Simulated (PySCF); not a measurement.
**One shape, several levels: SnNH3F (SMILES [NH2][SnH][F])**

We compute a comparison of 6 runs (UHF/STO-3G, UHF/3-21G, UHF/def2-SVP, U-r2SCAN/3-21G, U-r2SCAN/def2-SVP, UTPSS/def2-SVP) of SnNH3F. The job is set up through a Python script.

The results are computed with PySCF 2.14.0.

3 further runs of the same task are left out: 3 set aside as unsound or not needed.

## (1) The molecule

SnNH3F has 6 atoms, charge 0, and is taken as a doublet. SMILES: `[NH2][SnH][F]`. Geometry: relaxed at PBE0-D4/def2-TZVP. This is one conformer, not always the lowest.

Bond lengths: N1–Sn2 2.034 Å, Sn2–F3 1.936 Å, N1–H4 1.014 Å, N1–H5 1.013 Å, Sn2–H6 1.745 Å. Angles: N1–Sn2–F3 98.5°, N1–Sn2–H6 108.0°, F3–Sn2–H6 104.2°, Sn2–N1–H4 112.9°, Sn2–N1–H5 116.2°, H4–N1–H5 108.3°.

## (2) Energy and gradient at UHF/STO-3G (run 1)

calc.py reads:

```python
from pyscf import gto, scf

mol = gto.Mole()
mol.atom = '''
N     -0.572300     0.218600    -0.844500
Sn     0.196000    -0.531800     0.883000
F      2.076100    -0.368700     0.452600
H     -0.046400    -0.061900    -1.664800
H     -1.552900     0.032100    -1.016500
H     -0.058500     0.647800     2.143900
'''
mol.spin = 1
mol.basis = 'sto-3g'
mol.max_memory = 1860
mol.verbose = 4
mol.build()

hf = scf.UHF(mol)
hf.conv_tol = 1e-10
hf.kernel()
if not hf.converged:
    hf = hf.newton().run(hf.mo_coeff, hf.mo_occ)

etot = hf.e_tot
print('Final energy', etot)
grad = hf.nuc_grad_method().kernel()
hf.analyze()
```

Command:

```bash
$ OMP_NUM_THREADS=1 python calc.py
```

Standard output:

```text
PySCF version 2.14.0

[... 117 lines left out ...]
Total Energy =                       -6116.788698822343576
[... 2 lines left out ...]
Two-electron Energy =                 2619.498636973009070
[... 5 lines left out ...]
MO #1   energy= -1029.8761337764   | -1029.87516580829  occ= 1 | 1
[... 3 lines left out ...]
MO #40  energy= 0.770266005864346  | 0.773567607944634  occ= 0 | 0
[... 66 lines left out ...]
Dipole moment(X, Y, Z, Debye): -1.73740, -2.50268,  0.55400
```

It took 2.4 s on 1 thread of Intel Xeon Platinum 8488C (Sapphire Rapids), shared host; peak memory 0.12 GiB.

## (3) Energy and forces at UHF/3-21G (run 2)

calc.py reads:

```python
import pyscf.grad
from pyscf import gto, scf

mol = gto.Mole()
mol.atom = '''
N     -1.081490     0.413094    -1.595874
Sn     0.370386    -1.004956     1.668628
F      3.923260    -0.696742     0.855290
H     -0.087683    -0.116974    -3.146016
H     -2.934556     0.060660    -1.920907
H     -0.110549     1.224165     4.051384
'''
mol.charge = 0
mol.max_memory = 1860
mol.unit = 'bohr'
mol.spin = 1
mol.basis = '3-21g'
mol.verbose = 4
mol.build()

mf = scf.UHF(mol)
mf.conv_tol = 1e-10
mf.kernel()
if not mf.converged:
    mf = mf.newton().run(mf.mo_coeff, mf.mo_occ)

e_final = mf.e_tot
print('E(%s) = %.9f' % ('HF', e_final))
grad = mf.Gradients().kernel()
mf.analyze()
```

Command:

```bash
$ OMP_NUM_THREADS=1 python calc.py
```

Standard output:

```text
PySCF version 2.14.0

[... 121 lines left out ...]
Total Energy =                       -6151.076326552613864
[... 2 lines left out ...]
Two-electron Energy =                 2609.935185010927398
[... 5 lines left out ...]
MO #1   energy= -1034.90044949623  | -1034.89942288063  occ= 1 | 1
[... 3 lines left out ...]
MO #55  energy= 3.68196874454384   | 3.68593201450904   occ= 0 | 0
[... 81 lines left out ...]
Dipole moment(X, Y, Z, Debye): -3.27444, -2.43070, -0.04267
```

It took 2.5 s on 1 thread of Intel Xeon Platinum 8488C (Sapphire Rapids), shared host; peak memory 0.13 GiB.

## (4) Energy and forces at UHF/def2-SVP (core potential) (run 3)

run.py reads:

```python
import pyscf.grad
from pyscf import gto

mol = gto.M(
    atom='''
N   -0.572300   0.218600  -0.844500
Sn   0.196000  -0.531800   0.883000
F    2.076100  -0.368700   0.452600
H   -0.046400  -0.061900  -1.664800
H   -1.552900   0.032100  -1.016500
H   -0.058500   0.647800   2.143900
''',
    max_memory=1860,
    ecp={'Sn': 'def2-svp'},
    spin=1,
    basis='def2-svp',
    verbose=4,
)

calc0 = mol.UHF()
calc0.conv_tol = 1e-10
calc0.kernel()
if not calc0.converged:
    calc0 = calc0.newton().run(calc0.mo_coeff, calc0.mo_occ)

e_tot = calc0.e_tot
print('E(%s) = %.9f' % ('HF', e_tot))
grad = calc0.Gradients().kernel()
calc0.analyze()
```

Command:

```bash
$ OMP_NUM_THREADS=1 python run.py
```

Standard output:

```text
PySCF version 2.14.0

[... 129 lines left out ...]
Total Energy =                        -368.851013050144161
[... 2 lines left out ...]
Two-electron Energy =                  356.699126668809811
[... 5 lines left out ...]
MO #1   energy= -26.2063293893076  | -26.2040466889783  occ= 1 | 1
[... 3 lines left out ...]
MO #69  energy= 52.4258933068414   | 52.4277922269761   occ= 0 | 0
[... 95 lines left out ...]
Dipole moment(X, Y, Z, Debye): -3.41187, -1.85980,  0.09414
```

Run time: 4.2 s. Hardware: 1 thread of Intel Xeon Platinum 8488C (Sapphire Rapids), shared host; peak memory 0.14 GiB.

Runs 4 to 5 aren't shown in full; the table further down has their settings and results.

## (5) Energy and forces at UTPSS/def2-SVP (core potential) (run 6)

run.py reads:

```python
# [NH2][SnH][F]
import pyscf.grad
from pyscf import gto, dft

mol = gto.Mole()
mol.atom = '''
N   -0.572300   0.218600  -0.844500
Sn   0.196000  -0.531800   0.883000
F    2.076100  -0.368700   0.452600
H   -0.046400  -0.061900  -1.664800
H   -1.552900   0.032100  -1.016500
H   -0.058500   0.647800   2.143900
'''
mol.max_memory = 1860
mol.charge = 0
mol.verbose = 3
mol.basis = 'def2-svp'
mol.ecp = {'Sn': 'def2-svp'}
mol.spin = 1
mol.build()

mf = dft.UKS(mol)
mf.xc = 'tpss'
mf.conv_tol = 1e-10
mf.grids.level = 5
mf.kernel()
if not mf.converged:
    mf = mf.newton().run(mf.mo_coeff, mf.mo_occ)

e_final = mf.e_tot
print('Final energy', e_final)
grad = mf.Gradients().kernel()
mf.analyze()
```

Command:

```bash
$ OMP_NUM_THREADS=1 python run.py
```

Standard output:

```text
converged SCF energy = -370.49474834552  <S^2> = 0.75416643  2S+1 = 2.0041621
Final energy -370.4947483455196
[... 12 lines left out ...]
MO #2   energy= -14.1223858918649  | -14.1163511114864  occ= 1 | 1
[... 2 lines left out ...]
MO #69  energy= 51.8127139363708   | 51.8136685895963   occ= 0 | 0
[... 19 lines left out ...]
Dipole moment(X, Y, Z, Debye): -2.88389, -1.01933, -0.71992
```

It took 38 s on 1 thread of Intel Xeon Platinum 8488C (Sapphire Rapids), shared host; peak memory 0.72 GiB.

## (6) Overview of the runs

| run | level | core potential | integration grid | energy (Eh) | dipole moment (D) | HOMO energy (eV) | LUMO energy (eV) | wall time |
| --- | --- | --- | --- | --- | --- | --- | --- | --- |
| 1 | UHF/STO-3G | – | – | -6116.788699 | 3.10 | -5.64 | 4.30 | 2.4 s |
| 2 | UHF/3-21G | – | – | -6151.076327 | 4.08 | -8.71 | 0.07 | 2.5 s |
| 3 | UHF/def2-SVP (core potential) | def2-svp | – | -368.851013 | 3.89 | -9.25 | 0.08 | 4.2 s |
| 4 | U-r2SCAN/3-21G | – | 5 | -6154.180037 | 3.10 | -4.84 | -3.51 | 26 s |
| 5 | U-r2SCAN/def2-SVP (core potential) | def2-svp | 5 | -370.572730 | 3.26 | -5.38 | -3.83 | 37 s |
| 6 | UTPSS/def2-SVP (core potential) | def2-svp | 5 | -370.494748 | 3.14 | -5.11 | -3.93 | 38 s |

## (7) Summary of results

| quantity | value |
| --- | --- |
| run 6: total energy | -370.49475 Eh |
| run 6: dipole moment | 3.14 D |
| run 6: HOMO energy (highest over α and β) | -5.11 eV |
| run 6: LUMO energy (lowest over α and β) | -3.93 eV |
| run 6: ⟨S²⟩ | 0.754 |
| run 6: largest force on an atom | 1.083 eV/Å |

**Reading.** The dipole moment (its size) runs from 3.10 D (UHF/STO-3G) to 4.08 D (UHF/3-21G). Totals of different functionals can't be ranked against each other. Some runs of one species differ in core potentials or relativity; totals across that change don't compare. In run 1 the basis is minimal, so the values are rough. In runs 1, 2, 4 relativity is left out where basis or elements ask for it. All runs together took 1.8 min, the longest 38 s.
